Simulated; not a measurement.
# C3H10O2Si: molecular dynamics

Purpose: to follow the molecule's vibrations and see whether its bonds hold. The start is relaxed first. Runs: 40 steps of 3 fs at constant energy, with velocities drawn for 50 K; 32 steps of 1 fs under a Langevin thermostat at 200 K; 100 steps of 0.5 fs under a Langevin thermostat at 400 K. SMILES of the start: CO[SiH](C)OC.

Method: RKS PBE0-D4/6-31G*.

## Step 1: The system as given

Bond lengths (14 of 15 bonds, heavy atoms first): Si1–O3 1.680 Å, O3–C4 1.420 Å, Si1–C8 1.869 Å, Si1–O12 1.679 Å, O12–C13 1.420 Å, Si1–H2 1.460 Å, C4–H5 1.110 Å, C4–H6 1.110 Å, C4–H7 1.110 Å, C8–H9 1.110 Å, C8–H10 1.110 Å, C8–H11 1.110 Å, C13–H14 1.110 Å, C13–H15 1.110 Å. Angles (14 of 26 angles, heavy atoms first): O3–Si1–C8 109.5°, O3–Si1–O12 109.5°, C8–Si1–O12 109.5°, Si1–O3–C4 125.0°, Si1–O12–C13 125.0°, H2–Si1–O3 109.4°, H2–Si1–C8 109.5°, H2–Si1–O12 109.5°, O3–C4–H5 109.5°, O3–C4–H6 109.5°, O3–C4–H7 109.5°, Si1–C8–H9 109.5°, Si1–C8–H10 109.5°, Si1–C8–H11 109.5°.

Structure file:

```xyz
16

Si    0.0000    0.0000    0.0000
H     0.0000    0.0000    1.4600
O     1.5842    0.0000   -0.5594
C     2.3503   -1.1632   -0.8360
H     1.7187   -1.9052   -1.3675
H     3.2179   -0.8926   -1.4733
H     2.7141   -1.6023    0.1163
C    -0.8808    1.5259   -0.6227
H    -1.9334    1.2723   -0.8671
H    -0.8624    2.3106    0.1622
H    -0.3704    1.9025   -1.5336
O    -0.7913   -1.3709   -0.5594
C    -1.5365   -2.2685    0.2501
H    -1.2251   -2.1576    1.3097
H    -2.6187   -2.0400    0.1571
H    -1.3490   -3.3106   -0.0830
```

## Step 2: Relaxing the start

input.yaml reads:

```yaml
crystal:
  periodic: [false, false, false]
  atoms:
    - { symbol: Si, position_ang: [0.0, 0.0, 0.0] }
    - { symbol: H, position_ang: [0.0, 0.0, 1.46] }
    - { symbol: O, position_ang: [1.5842, 0.0, -0.5594] }
    - { symbol: C, position_ang: [2.3503, -1.1632, -0.836] }
    - { symbol: H, position_ang: [1.7187, -1.9052, -1.3675] }
    - { symbol: H, position_ang: [3.2179, -0.8926, -1.4733] }
    - { symbol: H, position_ang: [2.7141, -1.6023, 0.1163] }
    - { symbol: C, position_ang: [-0.8808, 1.5259, -0.6227] }
    - { symbol: H, position_ang: [-1.9334, 1.2723, -0.8671] }
    - { symbol: H, position_ang: [-0.8624, 2.3106, 0.1622] }
    - { symbol: H, position_ang: [-0.3704, 1.9025, -1.5336] }
    - { symbol: O, position_ang: [-0.7913, -1.3709, -0.5594] }
    - { symbol: C, position_ang: [-1.5365, -2.2685, 0.2501] }
    - { symbol: H, position_ang: [-1.2251, -2.1576, 1.3097] }
    - { symbol: H, position_ang: [-2.6187, -2.04, 0.1571] }
    - { symbol: H, position_ang: [-1.349, -3.3106, -0.083] }
basis:
  gaussian: { orbitals: "6-31G*" }
hamiltonian:
  xc: pbe0
  dispersion: d4
relax:
  f_tol: 0.02
  max_steps: 40
output:
  orbitals: {}
```

On the command line:

```bash
$ dft run input.yaml --threads 2 --pin off --max-ram 3072MiB --backend cpu --events-out ev --progress --plain --runs-dir out
```

The log of the run, shortened:

```text
Warning: RAYON_NUM_THREADS=2 ignored (pool sized by the plan → 2); use --threads N
[...]
Functional definition: PBE0
[...]
1291 factors; integrals over basis functions are off by at most 5.1e-4 eV
[...]
mean field -15235.32153156 eV, -559.8877394128 hartree, gradient 1.5e-5 eV, S^2 0.000000; 0 other end points of the search recorded, 0 dependent functions left out
[...]
reference -15235.32155433 eV, -559.8877402496 hartree; 29, 29 occupied and 85, 85 virtual orbitals, 1291 factors
relax step   1: F+E_penalty+E_count = -15235.59227852 eV  Δ(F+E_penalty+E_count) = +0.000e0 eV  max|allowed force component| = 1.078e0 eV/Å  Δτ_max = 0.0000 Å  (26 SCF iters, accepted)
[...]
relax step   7: F+E_penalty+E_count = -15235.76665978 eV  Δ(F+E_penalty+E_count) = -8.211e-3 eV  max|allowed force component| = 3.941e-2 eV/Å  Δτ_max = 0.1000 Å  (27 SCF iters, accepted)
[...]
relax step  10: F+E_penalty+E_count = -15235.78034615 eV  Δ(F+E_penalty+E_count) = -1.409e-3 eV  max|allowed force component| = 2.503e-1 eV/Å  Δτ_max = 0.0608 Å  (28 SCF iters, accepted)
[...]
relax step  11: F+E_penalty+E_count = -15235.78330707 eV  Δ(F+E_penalty+E_count) = -2.961e-3 eV  max|allowed force component| = 1.642e-1 eV/Å  Δτ_max = 0.0905 Å  (27 SCF iters, accepted)
[...]
relax step  12: F+E_penalty+E_count = -15235.78624416 eV  Δ(F+E_penalty+E_count) = -2.937e-3 eV  max|allowed force component| = 1.083e-1 eV/Å  Δτ_max = 0.0403 Å  (28 SCF iters, accepted)
[...]
1291 factors; integrals over basis functions are off by at most 5.3e-4 eV
```

## Step 3: More of the same log: start relaxed

Output, continued:

```text
mean field evaluation 96: about -15235.5146 eV, gradient 2.5e-1 eV
mean field -15235.51489449 eV, -559.8948453697 hartree, gradient 1.9e-5 eV, S^2 0.000000; 0 other end points of the search recorded, 0 dependent functions left out
the calculation of the forces begins
reference -15235.51491709 eV, -559.8948462003 hartree; 29, 29 occupied and 85, 85 virtual orbitals, 1291 factors
relax step  13: F+E_penalty+E_count = -15235.78981099 eV  Δ(F+E_penalty+E_count) = -3.567e-3 eV  max|allowed force component| = 3.513e-1 eV/Å  Δτ_max = 0.1564 Å  (27 SCF iters, accepted)
these checks for a lower state are left out or cut short: starts, cluster_reference, orbital_swaps, neighbouring_geometries, increment
1291 factors; integrals over basis functions are off by at most 5.3e-4 eV
mean field -15235.52004081 eV, -559.8950344934 hartree, gradient 7.5e-6 eV, S^2 0.000000; 0 other end points of the search recorded, 0 dependent functions left out
the calculation of the forces begins
reference -15235.52006336 eV, -559.8950353222 hartree; 29, 29 occupied and 85, 85 virtual orbitals, 1291 factors
relax step  14: F+E_penalty+E_count = -15235.79527685 eV  Δ(F+E_penalty+E_count) = -5.466e-3 eV  max|allowed force component| = 2.003e-1 eV/Å  Δτ_max = 0.0216 Å  (29 SCF iters, accepted)
these checks for a lower state are left out or cut short: starts, cluster_reference, orbital_swaps, neighbouring_geometries, increment
1291 factors; integrals over basis functions are off by at most 5.4e-4 eV
mean field -15235.52979667 eV, -559.8953930145 hartree, gradient 2.3e-5 eV, S^2 0.000000; 0 other end points of the search recorded, 0 dependent functions left out
the calculation of the forces begins
reference -15235.52981934 eV, -559.8953938477 hartree; 29, 29 occupied and 85, 85 virtual orbitals, 1291 factors
relax step  15: F+E_penalty+E_count = -15235.80539399 eV  Δ(F+E_penalty+E_count) = -1.012e-2 eV  max|allowed force component| = 8.005e-2 eV/Å  Δτ_max = 0.1679 Å  (27 SCF iters, accepted)
these checks for a lower state are left out or cut short: starts, cluster_reference, orbital_swaps, neighbouring_geometries, increment
1291 factors; integrals over basis functions are off by at most 5.4e-4 eV
mean field -15235.53107550 eV, -559.8954400108 hartree, gradient 7.6e-6 eV, S^2 0.000000; 0 other end points of the search recorded, 0 dependent functions left out
the calculation of the forces begins
reference -15235.53109821 eV, -559.8954408452 hartree; 29, 29 occupied and 85, 85 virtual orbitals, 1291 factors
relax step  16: F+E_penalty+E_count = -15235.80722621 eV  Δ(F+E_penalty+E_count) = -1.832e-3 eV  max|allowed force component| = 3.224e-2 eV/Å  Δτ_max = 0.0458 Å  (28 SCF iters, accepted)
these checks for a lower state are left out or cut short: starts, cluster_reference, orbital_swaps, neighbouring_geometries, increment
1291 factors; integrals over basis functions are off by at most 5.5e-4 eV
mean field evaluation 128: about -15235.5088 eV, gradient 1.1e-5 eV
mean field -15235.50883842 eV, -559.8946228131 hartree, gradient 1.1e-5 eV, S^2 0.000000; 0 other end points of the search recorded, 0 dependent functions left out
the calculation of the forces begins
reference -15235.50886130 eV, -559.8946236539 hartree; 29, 29 occupied and 85, 85 virtual orbitals, 1291 factors
relax step  17: F+E_penalty+E_count = -15235.78531481 eV  Δ(F+E_penalty+E_count) = +2.191e-2 eV  max|allowed force component| = 5.075e-1 eV/Å  Δτ_max = 0.1966 Å  (28 SCF iters, rejected (line search))
these checks for a lower state are left out or cut short: starts, cluster_reference, orbital_swaps, neighbouring_geometries, increment
1291 factors; integrals over basis functions are off by at most 5.4e-4 eV
mean field -15235.53227313 eV, -559.8954840229 hartree, gradient 6.8e-6 eV, S^2 0.000000; 0 other end points of the search recorded, 0 dependent functions left out
the calculation of the forces begins
reference -15235.53229590 eV, -559.8954848596 hartree; 29, 29 occupied and 85, 85 virtual orbitals, 1291 factors
relax step  18: F+E_penalty+E_count = -15235.80870064 eV  Δ(F+E_penalty+E_count) = -1.474e-3 eV  max|allowed force component| = 6.702e-3 eV/Å  Δτ_max = 0.0477 Å  (28 SCF iters, accepted)
these checks for a lower state are left out or cut short: starts, cluster_reference, orbital_swaps, neighbouring_geometries, increment
1291 factors; integrals over basis functions are off by at most 5.4e-4 eV
mean field -15235.53245195 eV, -559.8954905945 hartree, gradient 2.2e-5 eV, S^2 0.000000; 0 other end points of the search recorded, 0 dependent functions left out
the calculation of the forces begins
reference -15235.53247478 eV, -559.8954914335 hartree; 29, 29 occupied and 85, 85 virtual orbitals, 1291 factors
relax step  19: F+E_penalty+E_count = -15235.80914998 eV  Δ(F+E_penalty+E_count) = -4.493e-4 eV  max|allowed force component| = 4.581e-2 eV/Å  Δτ_max = 0.0601 Å  (27 SCF iters, accepted)
these checks for a lower state are left out or cut short: starts, cluster_reference, orbital_swaps, neighbouring_geometries, increment
1291 factors; integrals over basis functions are off by at most 5.4e-4 eV
mean field -15235.53188895 eV, -559.8954699046 hartree, gradient 1.7e-5 eV, S^2 0.000000; 0 other end points of the search recorded, 0 dependent functions left out
the calculation of the forces begins
reference -15235.53191179 eV, -559.8954707437 hartree; 29, 29 occupied and 85, 85 virtual orbitals, 1291 factors
relax step  20: F+E_penalty+E_count = -15235.80860398 eV  Δ(F+E_penalty+E_count) = +5.460e-4 eV  max|allowed force component| = 8.777e-2 eV/Å  Δτ_max = 0.0191 Å  (23 SCF iters, rejected (line search))
these checks for a lower state are left out or cut short: starts, cluster_reference, orbital_swaps, neighbouring_geometries, increment
1291 factors; integrals over basis functions are off by at most 5.4e-4 eV
mean field -15235.53267338 eV, -559.8954987317 hartree, gradient 1.6e-5 eV, S^2 0.000000; 0 other end points of the search recorded, 0 dependent functions left out
the calculation of the forces begins
reference -15235.53269619 eV, -559.8954995700 hartree; 29, 29 occupied and 85, 85 virtual orbitals, 1291 factors
relax step  21: F+E_penalty+E_count = -15235.80945014 eV  Δ(F+E_penalty+E_count) = -3.002e-4 eV  max|allowed force component| = 2.146e-3 eV/Å  Δτ_max = 0.0082 Å  (23 SCF iters, accepted)
1291 factors; integrals over basis functions are off by at most 5.4e-4 eV
mean field evaluation 160: about -15235.4969 eV, gradient 2.6e0 eV
mean field -15235.53267338 eV, -559.8954987317 hartree, gradient 1.6e-5 eV, S^2 0.000000; 1 other end points of the search recorded, 0 dependent functions left out
the calculation of the forces begins
reference -15235.53269619 eV, -559.8954995700 hartree; 29, 29 occupied and 85, 85 virtual orbitals, 1291 factors
Total energy: -15235.80947295 eV, -559.9056709282 hartree
Atom 0 at    -0.171393     0.068386    -0.094797 Å, force     0.000363     0.002146     0.001139 eV/Å
Atom 1 at     0.165101    -0.027347     1.362190 Å, force     0.000432     0.000037     0.001228 eV/Å
Atom 2 at     1.224679    -0.207953    -0.941207 Å, force    -0.000434    -0.000067    -0.001082 eV/Å
Atom 3 at     2.108133    -1.262255    -0.641312 Å, force     0.000248     0.000738    -0.000074 eV/Å
Atom 4 at     1.792816    -2.193502    -1.130189 Å, force     0.000377    -0.000773     0.000278 eV/Å
Atom 5 at     3.103449    -0.999418    -1.013215 Å, force     0.000078    -0.000098     0.000193 eV/Å
Atom 6 at     2.183146    -1.445177     0.440931 Å, force     0.000146    -0.000421     0.000406 eV/Å
Atom 7 at    -0.815375     1.721241    -0.635040 Å, force    -0.000873    -0.000521    -0.001674 eV/Å
Atom 8 at    -1.737458     1.974791    -0.102674 Å, force     0.000121     0.000719    -0.000126 eV/Å
Atom 9 at    -0.078030     2.508500    -0.449276 Å, force    -0.000028    -0.000344    -0.000412 eV/Å
Atom 10 at    -1.035195     1.708484    -1.707609 Å, force    -0.000038    -0.000241     0.001067 eV/Å
Atom 11 at    -1.363201    -1.041608    -0.394059 Å, force     0.000707     0.000789     0.000339 eV/Å
Atom 12 at    -1.335717    -2.354509     0.113361 Å, force    -0.000471     0.000198    -0.000201 eV/Å
Atom 13 at    -0.904718    -2.398903     1.124559 Å, force     0.000158    -0.000912    -0.000383 eV/Å
Atom 14 at    -2.362361    -2.730841     0.162369 Å, force    -0.000530    -0.000687     0.000510 eV/Å
Atom 15 at    -0.756276    -3.019488    -0.540631 Å, force    -0.000257    -0.000562    -0.001207 eV/Å
Dipole moment:     0.113517    -0.236451     0.197224 e Å
```

It took 3.9 min on 2 threads of Intel Xeon at 2.50GHz (Skylake/Cascade Lake), shared host; peak memory 0.29 GiB.

Step by step:

```
step  energy from step 1 (eV)  largest force component (eV/Å)
   1                   0.0000                          1.0778
   2                  -0.1090                          0.4822
   3                  -0.1350                          0.0935
   4                  -0.1585                          0.0858
  5x                  -0.1514                          0.6657
   6                  -0.1662                          0.0926
   7                  -0.1744                          0.0394
   8                  -0.1750                          0.3788
   9                  -0.1867                          0.0944
  10                  -0.1881                          0.2503
  11                  -0.1910                          0.1642
  12                  -0.1940                          0.1083
  13                  -0.1975                          0.3513
  14                  -0.2030                          0.2003
  15                  -0.2131                          0.0801
  16                  -0.2149                          0.0322
 17x                  -0.1930                          0.5075
  18                  -0.2164                          0.0067
  19                  -0.2169                          0.0458
 20x                  -0.2163                          0.0878
  21                  -0.2172                          0.0021
```

Step 1 is the start. 3 steps were tried and not accepted (marked x).

After: Bond lengths (14 of 15 bonds, heavy atoms first): Si1–O3 1.656 Å, O3–C4 1.408 Å, Si1–C8 1.854 Å, Si1–O12 1.656 Å, O12–C13 1.408 Å, Si1–H2 1.498 Å, C4–H5 1.098 Å, C4–H6 1.095 Å, C4–H7 1.100 Å, C8–H9 1.095 Å, C8–H10 1.095 Å, C8–H11 1.095 Å, C13–H14 1.100 Å, C13–H15 1.095 Å. Angles (14 of 26 angles, heavy atoms first): O3–Si1–C8 107.0°, O3–Si1–O12 113.7°, C8–Si1–O12 107.2°, Si1–O3–C4 123.0°, Si1–O12–C13 123.1°, H2–Si1–O3 107.3°, H2–Si1–C8 114.7°, H2–Si1–O12 107.1°, O3–C4–H5 111.1°, O3–C4–H6 108.6°, O3–C4–H7 112.1°, Si1–C8–H9 110.9°, Si1–C8–H10 111.0°, Si1–C8–H11 110.2°.

## Step 4: Run 1

40 steps of 3 fs at constant energy, with velocities drawn for 50 K, from the relaxed start.

input.yaml reads:

```yaml
crystal:
  periodic: [false, false, false]
  atoms:
    - { symbol: Si, position_ang: [-0.171393, 0.068386, -0.094797] }
    - { symbol: H, position_ang: [0.165101, -0.027347, 1.36219] }
    - { symbol: O, position_ang: [1.224679, -0.207953, -0.941207] }
    - { symbol: C, position_ang: [2.108133, -1.262255, -0.641312] }
    - { symbol: H, position_ang: [1.792816, -2.193502, -1.130189] }
    - { symbol: H, position_ang: [3.103449, -0.999418, -1.013215] }
    - { symbol: H, position_ang: [2.183146, -1.445177, 0.440931] }
    - { symbol: C, position_ang: [-0.815375, 1.721241, -0.63504] }
    - { symbol: H, position_ang: [-1.737458, 1.974791, -0.102674] }
    - { symbol: H, position_ang: [-0.07803, 2.5085, -0.449276] }
    - { symbol: H, position_ang: [-1.035195, 1.708484, -1.707609] }
    - { symbol: O, position_ang: [-1.363201, -1.041608, -0.394059] }
    - { symbol: C, position_ang: [-1.335717, -2.354509, 0.113361] }
    - { symbol: H, position_ang: [-0.904718, -2.398903, 1.124559] }
    - { symbol: H, position_ang: [-2.362361, -2.730841, 0.162369] }
    - { symbol: H, position_ang: [-0.756276, -3.019488, -0.540631] }
basis:
  gaussian: { orbitals: "6-31G*" }
hamiltonian:
  xc: pbe0
  dispersion: d4
md:
  timestep: 3.0
  n_steps: 40
  ensemble: nve
  temperature: 50.0
  initial_velocities: maxwell_boltzmann
  seed: 546969
```

On the command line:

```bash
$ dft run input.yaml --threads 2 --pin off --max-ram 3072MiB --backend cpu --events-out ev --progress --plain --runs-dir out
```

The log of the run:

```text
Warning: RAYON_NUM_THREADS=2 ignored (pool sized by the plan → 2); use --threads N
Engine: dft, x86_64-unknown-linux-gnu
[... 1 set-up line as earlier in the session ...]
  parameter a = 0.25
  parameter kappa = 0.804
  parameter beta = 0.06672455060314922
  exchange = (1 - a)*pbe_x(kappa = kappa, mu = beta*pi^2/3) + a*exact_x
  correlation = pbe_c(beta = beta)
1287 factors; integrals over basis functions are off by at most 5.3e-4 eV
mean field evaluation 1: about -15226.8381 eV, gradient 6.6e1 eV
mean field evaluation 2: about -15221.1478 eV, gradient 8.6e1 eV
mean field evaluation 4: about -15235.4986 eV, gradient 2.6e0 eV
mean field evaluation 8: about -15235.5326 eV, gradient 7.0e-2 eV
mean field evaluation 16: about -15235.5327 eV, gradient 1.9e-5 eV
mean field -15235.53265516 eV, -559.8954980623 hartree, gradient 1.9e-5 eV, S^2 0.000000; 0 other end points of the search recorded, 0 dependent functions left out
[... from here on, the SCF cycles and remarks between the steps are left out, and one step in 2 is shown ...]
md step     0: t =     0.00 fs  T =    50.0 K  F+E_penalty+E_count = -15235.80943192 eV  E_kin = 0.090482 eV  conserved = -15235.71894992 eV  (27 SCF iters)
md step     1: t =     3.00 fs  T =    30.4 K  F+E_penalty+E_count = -15235.72043839 eV  E_kin = 0.055015 eV  conserved = -15235.66542291 eV  (30 SCF iters, 3 dispersion substeps)
md step     3: t =     9.00 fs  T =    42.1 K  F+E_penalty+E_count = -15235.77469564 eV  E_kin = 0.076112 eV  conserved = -15235.69858340 eV  (30 SCF iters, 3 dispersion substeps)
md step     5: t =    15.00 fs  T =    26.3 K  F+E_penalty+E_count = -15235.59794544 eV  E_kin = 0.047573 eV  conserved = -15235.55037274 eV  (28 SCF iters, 3 dispersion substeps)
md step     7: t =    21.00 fs  T =    53.0 K  F+E_penalty+E_count = -15235.53233000 eV  E_kin = 0.095904 eV  conserved = -15235.43642584 eV  (28 SCF iters, 3 dispersion substeps)
md step     9: t =    27.00 fs  T =   142.4 K  F+E_penalty+E_count = -15235.55456493 eV  E_kin = 0.257742 eV  conserved = -15235.29682266 eV  (28 SCF iters, 5 dispersion substeps)
md step    11: t =    33.00 fs  T =   945.0 K  F+E_penalty+E_count = -15233.09651771 eV  E_kin = 1.710163 eV  conserved = -15231.38635475 eV  (34 SCF iters, 5 dispersion substeps)
md step    13: t =    39.00 fs  T =   185.8 K  F+E_penalty+E_count = -15232.02501214 eV  E_kin = 0.336317 eV  conserved = -15231.68869475 eV  (30 SCF iters, 15 dispersion substeps)
md step    15: t =    45.00 fs  T =  1231.9 K  F+E_penalty+E_count = -15232.52138411 eV  E_kin = 2.229355 eV  conserved = -15230.29202911 eV  (33 SCF iters, 15 dispersion substeps)
md step    17: t =    51.00 fs  T = 146127.7 K  F+E_penalty+E_count = -15222.49176120 eV  E_kin = 264.438614 eV  conserved = -14958.05314673 eV  (53 SCF iters, 65 dispersion substeps)
md step    19: t =    57.00 fs  T = 466667.5 K  F+E_penalty+E_count = -15207.05255194 eV  E_kin = 844.500182 eV  conserved = -14362.55236977 eV  (214 SCF iters, 99 dispersion substeps)
md step    21: t =    63.00 fs  T = 466681.1 K  F+E_penalty+E_count = -15208.07308771 eV  E_kin = 844.524711 eV  conserved = -14363.54837676 eV  (90 SCF iters, 133 dispersion substeps)
md step    23: t =    69.00 fs  T = 753777.9 K  F+E_penalty+E_count = -15201.99048421 eV  E_kin = 1364.066628 eV  conserved = -13837.92385646 eV  (473 SCF iters, 127 dispersion substeps)
md step    25: t =    75.00 fs  T = 748392.7 K  F+E_penalty+E_count = -15192.14778963 eV  E_kin = 1354.321416 eV  conserved = -13837.82637359 eV  (350 SCF iters, 105 dispersion substeps)
md step    27: t =    81.00 fs  T = 748027.6 K  F+E_penalty+E_count = -15191.57355443 eV  E_kin = 1353.660568 eV  conserved = -13837.91298606 eV  (443 SCF iters, 105 dispersion substeps)
md step    29: t =    87.00 fs  T = 748774.3 K  F+E_penalty+E_count = -15193.03148083 eV  E_kin = 1355.011891 eV  conserved = -13838.01958981 eV  (413 SCF iters, 105 dispersion substeps)
md step    31: t =    93.00 fs  T = 746997.4 K  F+E_penalty+E_count = -15189.64345697 eV  E_kin = 1351.796394 eV  conserved = -13837.84706310 eV  (600 SCF iters, 105 dispersion substeps)
md step    33: t =    99.00 fs  T = 746838.6 K  F+E_penalty+E_count = -15189.39946158 eV  E_kin = 1351.508906 eV  conserved = -13837.89055503 eV  (449 SCF iters, 89 dispersion substeps)
md step    35: t =   105.00 fs  T = 747319.1 K  F+E_penalty+E_count = -15190.23199668 eV  E_kin = 1352.378446 eV  conserved = -13837.85355085 eV  (505 SCF iters, 89 dispersion substeps)
md step    37: t =   111.00 fs  T = 749095.0 K  F+E_penalty+E_count = -15193.73275166 eV  E_kin = 1355.592255 eV  conserved = -13838.14049659 eV  (849 SCF iters, 89 dispersion substeps)
md step    39: t =   117.00 fs  T = 747891.7 K  F+E_penalty+E_count = -15191.35971829 eV  E_kin = 1353.414786 eV  conserved = -13837.94493228 eV  (666 SCF iters, 89 dispersion substeps)
[... 3 lines left out ...]
[...]
Error: SIGTERM received: run cancelled behind 1079 evaluations of the mean field
```

Wall time 22 min (2 threads of Intel Xeon at 2.50GHz (Skylake/Cascade Lake), shared host).

(Continued in part 2 of 3.)
